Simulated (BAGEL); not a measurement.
# C2H2Cl2Si (SMILES C#C[SiH](Cl)Cl) at HF/def2-SVP (density fitting with qzvpp-jkfit)

Aim: the vertical singlet–triplet gap of C2H2Cl2Si at HF/def2-SVP (density fitting with qzvpp-jkfit), from 2 runs. 

Program for the calculation: BAGEL 1.2.2.

2 further runs of the same task are left out: 2 that didn't finish.

## (1) The structure to begin with

C2H2Cl2Si: 7 atoms, total charge 0, spin state singlet. As SMILES, `C#C[SiH](Cl)Cl`. Geometry: relaxed at PBE0-D4/def2-TZVP.

Bond lengths: C1–C2 1.205 Å, C2–Si3 1.807 Å, Si3–Cl4 2.037 Å, Si3–Cl5 2.037 Å, C1–H6 1.066 Å, Si3–H7 1.472 Å. Angles: C1–C2–Si3 179.1°, C2–Si3–Cl4 109.2°, C2–Si3–Cl5 109.2°, Cl4–Si3–Cl5 109.6°, C2–C1–H6 179.8°, C2–Si3–H7 111.4°, Cl4–Si3–H7 108.7°, Cl5–Si3–H7 108.7°.

## (2) A single-point energy at HF/def2-SVP (density fitting with qzvpp-jkfit)

Contents of input.json:

```json
{ "bagel" : [

{
  "title" : "molecule",
  "basis" : "svp",
  "df_basis" : "qzvpp-jkfit",
  "angstrom" : true,
  "geometry" : [
    { "atom" : "C", "xyz" : [    0.222100,   -0.669300,    1.881600 ] },
    { "atom" : "C", "xyz" : [    0.127700,   -0.285200,    0.743200 ] },
    { "atom" : "Si", "xyz" : [    0.012700,    0.282700,   -0.968900 ] },
    { "atom" : "Cl", "xyz" : [   -1.510600,   -0.698400,   -1.899200 ] },
    { "atom" : "Cl", "xyz" : [   -0.353700,    2.286200,   -0.986900 ] },
    { "atom" : "H", "xyz" : [    0.302500,   -1.008200,    2.889500 ] },
    { "atom" : "H", "xyz" : [    1.260700,    0.024000,   -1.705100 ] }
  ]
},
{ "title" : "hf" },
{ "title" : "print", "file" : "orbitals.molden", "orbitals" : true }

]}
```

Command:

```bash
$ BAGEL_NUM_THREADS=1 BAGEL input.json > input.out
```

The program printed:

```text
* using 1 threads per process

  ===============================================================
  ===============================================================

  *** Geometry ***

  { "atom" : "C", "xyz" : [      0.419708,     -1.264794,      3.555709 ] },
  { "atom" : "C", "xyz" : [      0.241318,     -0.538950,      1.404444 ] },
  { "atom" : "Si", "xyz" : [      0.024000,      0.534226,     -1.830956 ] },
  { "atom" : "Cl", "xyz" : [     -2.854620,     -1.319785,     -3.588968 ] },
  { "atom" : "Cl", "xyz" : [     -0.668396,      4.320292,     -1.864971 ] },
  { "atom" : "H", "xyz" : [      0.571642,     -1.905222,      5.460364 ] },
  { "atom" : "H", "xyz" : [      2.382378,      0.045353,     -3.222172 ] },

  Number of auxiliary basis functions:      570

  Since a DF basis is specified, we compute 2- and 3-index integrals:
    o Being stored without compression. Storage requirement is 0.039 GB

  Number of basis functions:       92
  Number of electrons      :       62

    * METHOD: MOLECULE                             0.32

  *** RHF ***

  === Nuclear Repulsion ===
   308.2632015672

      * DIIS with orbital gradients will be used.

  === RHF iteration (svp) ===
      0      -1284.32512564          0.01244814           0.15
      1      -1284.42231199          0.00589382           0.14
      2      -1284.44207818          0.00152274           0.14
      3      -1284.44337465          0.00074830           0.14
      4      -1284.44371224          0.00005600           0.14
      5      -1284.44371548          0.00001749           0.14
      6      -1284.44371584          0.00000615           0.14
      7      -1284.44371591          0.00000152           0.14
      8      -1284.44371591          0.00000076           0.14
      9      -1284.44371591          0.00000047           0.14
     10      -1284.44371591          0.00000025           0.14
     11      -1284.44371591          0.00000010           0.14
     12      -1284.44371591          0.00000002           0.14
     13      -1284.44371591          0.00000001           0.14
    * SCF iteration converged.

    * Permanent dipole moment:
           (   -0.467874,     0.371159,    -0.621548) a.u.

    * METHOD: HF                                   2.27

    * METHOD: PRINT                                0.01

  ===============================================================
```

Wall time 2.8 s (1 thread of Arm Neoverse V2, shared host); peak memory 0.16 GiB.

## (3) The triplet, same level

input.json, as its differences from that of step 2:

```diff
@@ -17,4 +17,11 @@
 },
-{ "title" : "hf" },
-{ "title" : "print", "file" : "orbitals.molden", "orbitals" : true }
+{
+  "title" : "uhf",
+  "nopen" : 2
+},
+{
+  "title" : "print",
+  "file" : "orbitals.molden",
+  "orbitals" : true
+}
```

Command:

```bash
$ BAGEL_NUM_THREADS=1 BAGEL input.json > input.out
```

The program printed:

```text
* using 1 threads per process

  ===============================================================
  ===============================================================

  *** Geometry ***

  { "atom" : "C", "xyz" : [      0.419708,     -1.264794,      3.555709 ] },
  { "atom" : "C", "xyz" : [      0.241318,     -0.538950,      1.404444 ] },
  { "atom" : "Si", "xyz" : [      0.024000,      0.534226,     -1.830956 ] },
  { "atom" : "Cl", "xyz" : [     -2.854620,     -1.319785,     -3.588968 ] },
  { "atom" : "Cl", "xyz" : [     -0.668396,      4.320292,     -1.864971 ] },
  { "atom" : "H", "xyz" : [      0.571642,     -1.905222,      5.460364 ] },
  { "atom" : "H", "xyz" : [      2.382378,      0.045353,     -3.222172 ] },

  Number of auxiliary basis functions:      570

  Since a DF basis is specified, we compute 2- and 3-index integrals:
    o Being stored without compression. Storage requirement is 0.039 GB

  Number of basis functions:       92
  Number of electrons      :       62

    * METHOD: MOLECULE                             0.31

  *** Open-shell HF ***

  === Nuclear Repulsion ===
   308.2632015672

      * DIIS with orbital gradients will be used.

  === UHF iteration (svp) ===
      0      -1283.89667795          0.03219635           0.29
      1      -1284.01160980          0.03192534           0.28
      2      -1284.13532085          0.02087843           0.29
      3      -1284.23348720          0.00350451           0.28
      4      -1284.24897864          0.00155640           0.28
      5      -1284.25183059          0.00076012           0.28
      6      -1284.25241543          0.00041998           0.28
      7      -1284.25274030          0.00020765           0.28
      8      -1284.25281511          0.00008012           0.29
      9      -1284.25282330          0.00003888           0.29
     10      -1284.25282653          0.00002368           0.29
     11      -1284.25282814          0.00002225           0.28
     12      -1284.25282863          0.00002345           0.28
     13      -1284.25282686          0.00001707           0.28
     14      -1284.25282591          0.00000735           0.28
     15      -1284.25282590          0.00000489           0.28
     16      -1284.25282596          0.00000320           0.28
     17      -1284.25282598          0.00000152           0.28
     18      -1284.25282598          0.00000105           0.28
     19      -1284.25282598          0.00000074           0.28
     20      -1284.25282598          0.00000058           0.28
     21      -1284.25282598          0.00000058           0.28
     22      -1284.25282598          0.00000059           0.28
     23      -1284.25282598          0.00000053           0.28
     24      -1284.25282598          0.00000040           0.28
     25      -1284.25282598          0.00000026           0.28
     26      -1284.25282598          0.00000015           0.28
     27      -1284.25282598          0.00000007           0.28
     28      -1284.25282598          0.00000006           0.28
     29      -1284.25282598          0.00000006           0.28
     30      -1284.25282598          0.00000006           0.28
     31      -1284.25282598          0.00000006           0.29
     32      -1284.25282598          0.00000005           0.28
     33      -1284.25282598          0.00000004           0.28
     34      -1284.25282598          0.00000004           0.28
     35      -1284.25282598          0.00000004           0.28
     36      -1284.25282598          0.00000004           0.28
     37      -1284.25282598          0.00000004           0.28
     38      -1284.25282598          0.00000004           0.28
     39      -1284.25282598          0.00000004           0.28
     40      -1284.25282598          0.00000004           0.28
     41      -1284.25282598          0.00000004           0.28
     42      -1284.25282598          0.00000004           0.28
     43      -1284.25282598          0.00000004           0.28
     44      -1284.25282598          0.00000004           0.28
     45      -1284.25282598          0.00000004           0.28
     46      -1284.25282598          0.00000004           0.28
     47      -1284.25282598          0.00000004           0.28
     48      -1284.25282598          0.00000004           0.28
     49      -1284.25282598          0.00000004           0.28
     50      -1284.25282598          0.00000004           0.28
     51      -1284.25282598          0.00000004           0.28
     52      -1284.25282598          0.00000004           0.28
     53      -1284.25282598          0.00000004           0.28
     54      -1284.25282598          0.00000004           0.28
     55      -1284.25282598          0.00000004           0.28
     56      -1284.25282598          0.00000004           0.28
     57      -1284.25282598          0.00000004           0.28
     58      -1284.25282598          0.00000004           0.28
     59      -1284.25282598          0.00000004           0.29
     60      -1284.25282598          0.00000003           0.29
     61      -1284.25282598          0.00000003           0.29
     62      -1284.25282598          0.00000003           0.28
     63      -1284.25282598          0.00000002           0.28
     64      -1284.25282599          0.00000001           0.29
     65      -1284.25282599          0.00000001           0.29
     66      -1284.25282599          0.00000001           0.29
    * SCF iteration converged.

    * S^2 (UHF) is 2.0168

    * Permanent dipole moment:
           (   -0.539032,     0.500511,    -0.953771) a.u.

    * METHOD: UHF                                 19.22

    * METHOD: PRINT                                0.01

  ===============================================================
```

It took 20 s on 1 thread of Arm Neoverse V2, shared host; peak memory 0.16 GiB.

## (4) Outcome

At HF/def2-SVP (density fitting with qzvpp-jkfit):

| quantity | value |
| --- | --- |
| singlet: total energy | -1284.44372 Eh |
| singlet: dipole moment | 2.19 D |
| singlet: HOMO energy | -11.58 eV |
| singlet: LUMO energy | 3.09 eV |
| singlet: HOMO–LUMO gap | 14.67 eV |
| triplet: total energy | -1284.25283 Eh |
| triplet: dipole moment | 3.06 D |
| triplet: ⟨S²⟩ | 2.017 |
| vertical energy of the triplet above the singlet | 5.194 eV |

What this shows: At this shape the triplet lies 5.19 eV (501 kJ/mol) above the singlet.
